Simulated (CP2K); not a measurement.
# [BF4]− (tetrafluoroborate): B3LYP/6-31G(d) (spherical functions)

Aim: the energy change on altering one bond length of [BF4]− (tetrafluoroborate) at B3LYP/6-31G* (spherical functions), from 2 runs. 

The calculation is run with CP2K 2026.2.

3 further runs of the same task are left out: 3 that didn't finish. Runs told in other sessions of the task aren't counted.

## Step 1: Starting point

The species is [BF4]− (5 atoms), meant as a singlet with charge -1. As SMILES, `F[B-](F)(F)F`. The coordinates come from a PBE0-D4/def2-TZVPD relaxation.

Bond lengths: F1–B2 1.406 Å, B2–F3 1.406 Å, B2–F4 1.406 Å, B2–F5 1.406 Å. Angles: F1–B2–F3 109.5°, F1–B2–F4 109.5°, F1–B2–F5 109.5°, F3–B2–F4 109.5°, F3–B2–F5 109.5°, F4–B2–F5 109.5°.

## Step 2: The energy at B3LYP/6-31G(d) (spherical functions)

molecule.xyz

```xyz
5

F     -0.057100    -0.040200     1.404000
B      0.000000     0.000000     0.000100
F      0.948900    -0.931000    -0.457200
F     -1.262500    -0.319100    -0.529700
F      0.370700     1.290300    -0.417200
```

molecule.inp

```
&GLOBAL
   PROJECT molecule
   RUN_TYPE ENERGY
   PRINT_LEVEL MEDIUM
&END GLOBAL
&FORCE_EVAL
   METHOD Quickstep
   &DFT
      BASIS_SET_FILE_NAME ./6_31gs.basis
      POTENTIAL_FILE_NAME POTENTIAL
      CHARGE -1
      MULTIPLICITY 1
      &QS
         METHOD GAPW
         EPS_DEFAULT 1.0E-10
      &END QS
      &MGRID
         CUTOFF 280
         REL_CUTOFF 50
         NGRIDS 4
      &END MGRID
      &POISSON
         PERIODIC NONE
         POISSON_SOLVER WAVELET
      &END POISSON
      &SCF
         SCF_GUESS ATOMIC
         EPS_SCF 1.0E-07
         MAX_SCF 80
         ADDED_MOS 10
         &DIAGONALIZATION
            ALGORITHM STANDARD
         &END DIAGONALIZATION
         &MIXING
            METHOD DIRECT_P_MIXING
            ALPHA 0.4
         &END MIXING
      &END SCF
      &XC
         &XC_FUNCTIONAL
            &HYB_GGA_XC_B3LYP
            &END HYB_GGA_XC_B3LYP
         &END XC_FUNCTIONAL
         &HF
            FRACTION 0.2
            &SCREENING
               EPS_SCHWARZ 1.0E-10
               SCREEN_ON_INITIAL_P F
            &END SCREENING
            &INTERACTION_POTENTIAL
               POTENTIAL_TYPE COULOMB
            &END INTERACTION_POTENTIAL
            &MEMORY
               MAX_MEMORY 1050
            &END MEMORY
         &END HF
      &END XC
      &PRINT
         &MOMENTS
            PERIODIC F
            REFERENCE COM
            MAX_MOMENT 1
         &END MOMENTS
         &MO ON
            ENERGIES T
            OCCUPATION_NUMBERS T
            NDIGITS 6
            &EACH
               QS_SCF 0
            &END EACH
            ADD_LAST NUMERIC
         &END MO
         &LOWDIN ON
         &END LOWDIN
         &HIRSHFELD OFF
         &END HIRSHFELD
         &MO_MOLDEN ON
            NDIGITS 8
         &END MO_MOLDEN
      &END PRINT
   &END DFT
   &SUBSYS
      &CELL
         ABC [angstrom] 12.2 12.2 12.2
         PERIODIC NONE
      &END CELL
      &TOPOLOGY
         COORD_FILE_NAME molecule.xyz
         COORD_FILE_FORMAT XYZ
         &CENTER_COORDINATES
         &END CENTER_COORDINATES
      &END TOPOLOGY
      &KIND F
         BASIS_SET 6-31Gs
         POTENTIAL ALL
         LEBEDEV_GRID 194
         RADIAL_GRID 100
      &END KIND
      &KIND B
         BASIS_SET 6-31Gs
         POTENTIAL ALL
         LEBEDEV_GRID 194
         RADIAL_GRID 100
      &END KIND
   &END SUBSYS
&END FORCE_EVAL
```

Started as:

```console
$ OMP_NUM_THREADS=1 cp2k.psmp -i molecule.inp -o molecule.out
```

Output:

```text
CP2K| version string:                                       CP2K version 2026.2
[...]
 GLOBAL| Method name                                                        CP2K
[...]
 GLOBAL| Run type                                                         ENERGY
[...]
 DFT| Spin restricted Kohn-Sham (RKS) calculation                            RKS
 DFT| Multiplicity                                                             1
[...]
 DFT| Charge                                                                  -1
[...]
 FUNCTIONAL| HYB_GGA_XC_B3LYP:
[...]
 QS| Method:                                                                GAPW
[...]
 QS| Density cutoff [a.u.]:                                                140.0
[...]
 QS| Relative density cutoff [a.u.]:                                        25.0
[...]
                             - Atoms:                                          5
[...]
                             - Spherical basis functions:                     70
[...]
 Number of electrons:                                                         42
[...]
     1 P_Mix/Diag. 0.40E+00    3.0     0.91381983      -430.2129239192 -4.30E+02
[...]
    12 DIIS/Diag.  0.13E-06    1.7     0.00000003      -424.4949865749 -2.05E-12
  *** SCF run converged in    12 steps ***
[...]
  Overlap energy of the core charge distribution:               0.00000308607847
  Self energy of the core charge distribution:               -434.50589654799973
  Core Hamiltonian energy:                                    -24.38708624314303
  Hartree energy:                                              53.67664865930857
  Exchange-correlation energy:                                -12.85008908790640
  Hartree-Fock Exchange energy:                                -8.93633399105972
[...]
                     Mulliken Population Analysis
 #  Atom  Element  Kind  Atomic population                           Net charge
       1     F        1          9.419523                             -0.419523
       2     B        2          4.321386                              0.678614
       3     F        1          9.419674                             -0.419674
       4     F        1          9.419707                             -0.419707
       5     F        1          9.419710                             -0.419710
 # Total charge                             42.000000                 -1.000000
[...]
  Dipole moment [Debye]
    X=  0.5122412E-04 Y= -0.1023320E-03 Z=  0.1184489E-02  Total=      0.0011900
 ENERGY| Total FORCE_EVAL ( QS ) energy [hartree]           -424.494986574894597
[...]
```

It took 24 s on 1 thread of Intel Xeon 6975P-C (Granite Rapids), shared host; peak memory 0.92 GiB.

## Step 3: The distorted shape, same level

gas.inp

```
&GLOBAL
   PROJECT_NAME gas
   RUN_TYPE ENERGY
   PRINT_LEVEL MEDIUM
&END

&FORCE_EVAL
   METHOD Quickstep
   &DFT
      BASIS_SET_FILE_NAME ./6_31gs.basis
      POTENTIAL_FILE_NAME POTENTIAL
      CHARGE -1
      ! Quickstep
      &QS
         METHOD GAPW
         EPS_DEFAULT 1.0E-10
      &END
      ! plane-wave cutoff in Ry
      &MGRID
         CUTOFF 280
         REL_CUTOFF 50
         NGRIDS 4
      &END
      &POISSON
         PERIODIC NONE
         POISSON_SOLVER WAVELET
      &END
      &SCF
         SCF_GUESS ATOMIC
         EPS_SCF 1.0E-07
         MAX_SCF 150
         ADDED_MOS 10
         &DIAGONALIZATION
            ALGORITHM STANDARD
         &END
         &MIXING
            METHOD DIRECT_P_MIXING
            ALPHA 0.4
         &END
      &END
      &XC
         &XC_FUNCTIONAL
            &HYB_GGA_XC_B3LYP
            &END
         &END
         &HF
            FRACTION 0.2
            &SCREENING
               EPS_SCHWARZ 1.0E-10
            &END
            &MEMORY
               MAX_MEMORY 1050
            &END
         &END
      &END
      ! extra output
      &PRINT
         &MOMENTS
            PERIODIC F
            REFERENCE COM
            MAX_MOMENT 1
         &END
         &MO ON
            ENERGIES T
            OCCUPATION_NUMBERS T
            NDIGITS 6
            &EACH
               QS_SCF 0
            &END
            ADD_LAST NUMERIC
         &END
         &LOWDIN ON
         &END
         &HIRSHFELD OFF
         &END
         &MO_MOLDEN ON
            NDIGITS 8
         &END
      &END
   &END
   ! structure
   &SUBSYS
      ! box in angstrom
      &CELL
         ABC 12.6 12.6 12.6
         PERIODIC NONE
      &END
      &COORD
         F      6.371148     6.060049     7.617848
         B      6.456800     6.120350     5.511952
         F      7.405700     5.189350     5.054652
         F      5.194300     5.801250     4.982152
         F      6.827500     7.410650     5.094652
      &END
      &KIND F
         BASIS_SET 6-31Gs
         POTENTIAL ALL
         LEBEDEV_GRID 194
         RADIAL_GRID 100
      &END
      &KIND B
         BASIS_SET 6-31Gs
         POTENTIAL ALL
         LEBEDEV_GRID 194
         RADIAL_GRID 100
      &END
   &END
&END
```

Started as:

```console
$ OMP_NUM_THREADS=1 cp2k.psmp gas.inp > gas.out
```

Output:

```text
CP2K| version string:                                       CP2K version 2026.2
[...]
 GLOBAL| Method name                                                        CP2K
[...]
 GLOBAL| Run type                                                         ENERGY
[...]
 DFT| Spin restricted Kohn-Sham (RKS) calculation                            RKS
 DFT| Multiplicity                                                             1
[...]
 DFT| Charge                                                                  -1
[...]
 FUNCTIONAL| HYB_GGA_XC_B3LYP:
[...]
 QS| Method:                                                                GAPW
[...]
 QS| Density cutoff [a.u.]:                                                140.0
[...]
 QS| Relative density cutoff [a.u.]:                                        25.0
[...]
                             - Atoms:                                          5
[...]
                             - Spherical basis functions:                     70
[...]
 Number of electrons:                                                         42
[...]
     1 P_Mix/Diag. 0.40E+00    3.0     0.86674865      -429.8543238173 -4.30E+02
[...]
    14 DIIS/Diag.  0.16E-06    1.8     0.00000007      -424.4085582914 -3.98E-13
  *** SCF run converged in    14 steps ***
[...]
  Overlap energy of the core charge distribution:               0.00000231189659
  Self energy of the core charge distribution:               -434.50589654799973
  Core Hamiltonian energy:                                    -24.89275310709963
  Hartree energy:                                              54.16625980361131
  Exchange-correlation energy:                                -12.78415911191768
  Hartree-Fock Exchange energy:                                -8.89999055987545
[...]
                     Mulliken Population Analysis
 #  Atom  Element  Kind  Atomic population                           Net charge
       1     F        1          9.590886                             -0.590886
       2     B        2          4.282689                              0.717311
       3     F        1          9.375451                             -0.375451
       4     F        1          9.375486                             -0.375486
       5     F        1          9.375488                             -0.375488
 # Total charge                             42.000000                 -1.000000
[...]
  Dipole moment [Debye]
    X=  0.1165920E+00 Y=  0.8191966E-01 Z= -0.2863946E+01  Total=      2.8674889
 ENERGY| Total FORCE_EVAL ( QS ) energy [hartree]           -424.408558291369218
[...]
```

Run time: 28 s. Hardware: 1 thread of Intel Xeon 6975P-C (Granite Rapids), shared host; peak memory 0.88 GiB.

## Step 4: What came out

At B3LYP/6-31G* (spherical functions):

| quantity | value |
| --- | --- |
| first shape: total energy | -424.49499 Eh |
| first shape: HOMO energy | -3.09 eV |
| first shape: LUMO energy | 12.61 eV |
| first shape: HOMO–LUMO gap (to an unbound level, set by the basis) | 15.70 eV |
| distorted shape: total energy | -424.40856 Eh |
| distorted shape: HOMO energy | -1.39 eV |
| distorted shape: LUMO energy | 6.76 eV |
| distorted shape: HOMO–LUMO gap (to an unbound level, set by the basis) | 8.15 eV |
| energy change with the F1–B2 bond stretched from 1.406 to 2.108 Å | 2.352 eV |

In words: With the F1–B2 bond stretched from 1.406 to 2.108 Å the energy rises by 2.35 eV (227 kJ/mol). The first shape isn't relaxed at this level, so the change isn't measured from a minimum.
